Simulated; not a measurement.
Predict the output of the script below (unnamed code through its Python package).

The script, `ip_c2h8sesi.py`:
```python
"""Vertical ionisation energy and electron affinity of C2H8SeSi."""

import dft as az

SETTINGS = {
    "basis": "def2-SVPD",
    "xc": "b3lyp",
}


def energy(molecule, charge=0, unpaired=0):
    calc = (
        molecule.calculation()
        .basis(gaussian=SETTINGS["basis"])
        .functional(SETTINGS["xc"])
    )
    if charge:
        calc = calc.charge(charge)
    if unpaired:
        calc = calc.spin("collinear", total=unpaired)
    return calc.run(threads=1, backend="cpu").report["free_energy_ev"]


def main() -> None:
    geometry_ang = [
        ("C", (-0.7752, 1.5122, -0.0112)),
        ("Si", (-0.3688, 0.1942, 1.1701)),
        ("Se", (1.6738, -0.6197, 0.6461)),
        ("C", (1.1237, -1.4971, -0.9476)),
        ("H", (-0.8848, 1.1388, -1.0686)),
        ("H", (-1.8073, 1.9984, 0.2626)),
        ("H", (-0.0254, 2.3556, 0.0147)),
        ("H", (-1.3216, -0.8659, 1.0891)),
        ("H", (-0.3395, 0.7611, 2.5776)),
        ("H", (0.6654, -0.7546, -1.6386)),
        ("H", (0.2333, -2.2227, -0.6585)),
        ("H", (1.9033, -2.0554, -1.4016)),
    ]
    molecule = az.Crystal.molecule()
    for symbol, xyz in geometry_ang:
        molecule = molecule.atom(symbol, xyz)

    # delta-SCF style differences, no relaxation
    parent = energy(molecule, 0, 0)
    cation = energy(molecule, 1, 1)
    print(f"E(N)   = {parent:.5f} eV")
    print(f"E(N-1) = {cation:.5f} eV  (1 unpaired)")
    print(f"vertical ionisation energy {cation - parent:.3f} eV")
    anion = energy(molecule, -1, 1)
    print(f"E(N+1) = {anion:.5f} eV  (1 unpaired)")
    print(f"vertical electron affinity {parent - anion:.3f} eV" + ("" if anion < parent else " (unbound in this basis)"))
    print(f"fundamental gap IP - EA = {cation + anion - 2 * parent:.3f} eV")


if __name__ == "__main__":
    main()
```

```console
$ python ip_c2h8sesi.py
E(N)   = -75422.00645 eV
E(N-1) = -75413.57678 eV  (1 unpaired)
vertical ionisation energy 8.430 eV
E(N+1) = -75420.82001 eV  (1 unpaired)
vertical electron affinity -1.186 eV (unbound in this basis)
fundamental gap IP - EA = 9.616 eV
```

At this unrelaxed geometry removing an electron costs 8.43 eV and an added one is unbound in this basis (by 1.19 eV).

Reading the output:
- Total energies depend on the basis set; only differences at equal settings carry meaning.
- The geometry is a force-field or estimated start, not a minimum of this method, and the basis set is short of its limit. All parts are taken at fixed geometry, without zero-point energy. At an unrelaxed start these energies can be a whole eV from those at the minimum, and a small affinity can change sign.
- b3lyp holds the VWN-RPA fit, as in Gaussian; the form of ORCA and Turbomole is b3lyp5.
- A negative electron affinity means that the anion is unbound here; its size hangs on the basis and tends to about zero as the basis grows, and so does its part in any gap built on it.
- The whole script took 3 min on 1 thread of Arm Neoverse N1, with other jobs on the host, peak memory 0.83 GiB.
